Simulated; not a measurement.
# RbSrCl₃: a line through a two-coordinate scan

Method: DFT PBE, scalar-relativistic, plane waves, PAW.

**1. The structure to begin with**

It takes space group Pm-3m (No. 221, cubic). The conventional cell has a = 5.696 Å, b = 5.696 Å, c = 5.696 Å, α = 90.00°, β = 90.00°, γ = 90.00°. Around Rb (site symmetry m-3m) lie 12 Cl at 4.03 Å. Sr (site symmetry m-3m) has 6 Cl at 2.85 Å as nearest neighbours. Cl (site symmetry 4/mmm) has 2 Sr at 2.85 Å and 4 Rb at 4.03 Å as nearest neighbours.

Structure file:

```cif
data_structure
_symmetry_space_group_name_H-M 'Pm-3m'
_symmetry_Int_Tables_number 221
_cell_length_a 5.6963
_cell_length_b 5.6963
_cell_length_c 5.6963
_cell_angle_alpha 90.000
_cell_angle_beta 90.000
_cell_angle_gamma 90.000
_cell_volume 184.83
loop_
_atom_site_label
_atom_site_type_symbol
_atom_site_symmetry_multiplicity
_atom_site_Wyckoff_symbol
_atom_site_fract_x
_atom_site_fract_y
_atom_site_fract_z
_atom_site_occupancy
Rb1 Rb 1 b 0.50000 0.50000 0.50000 1
Sr1 Sr 1 a 0.00000 0.00000 0.00000 1
Cl1 Cl 3 d 0.50000 0.00000 0.00000 1
```

It goes back to a database entry, which need not be the stable form.

This cell was relaxed beforehand with the same method: volume 36.97 Å³/atom, gap on the mesh 4.62 eV.

**2. What is varied**

The energy is mapped over two homogeneous strains (x along [1 0 0], y along [0 1 0], z along [0 0 1] of the conventional cell).

- normal strain along x: 9 values from −15.00 to 15.00 %
- normal strain along z: 9 values from −15.00 to 15.00 %

Nothing else is relaxed (symmetry fixes all fractional coordinates). Energies count from the relaxed crystal. Points are written as (first, second).

**3. Point (−11.25 %, 7.50 %)**

File input.yaml:

```yaml
crystal:
  lattice:
    - [5.0554698, 0.0, 0.0]
    - [0.0, 5.696304, 0.0]
    - [0.0, 0.0, 6.1235268]
  atoms:
    - { symbol: Rb, position: [0.5, 0.5, 0.5] }
    - { symbol: Sr, position: [0.0, 0.0, 0.0] }
    - { symbol: Cl, position: [0.5, 0.0, 0.0] }
    - { symbol: Cl, position: [0.0, 0.5, 0.0] }
    - { symbol: Cl, position: [0.0, 0.0, 0.5] }
basis:
  ecutwfc: 420
kpoints:
  mp_grid: { grid: [4, 4, 4] }
hamiltonian:
  xc: pbe
scf:
  occupations: { method: gaussian, width: 0.05 }
output:
  forces: true
  stress: true
  eigenvalues: true
```

Started as:

```sh
> dft run input.yaml --threads 1 --pin off --max-ram 2048MiB --backend cpu --events-out ev --progress --plain --runs-dir out
```

**Question.** How long does this run take on 1 thread of Arm Neoverse V2, shared host, and how much memory does it need?

About 5.6 s, with a peak of 0.41 GiB.
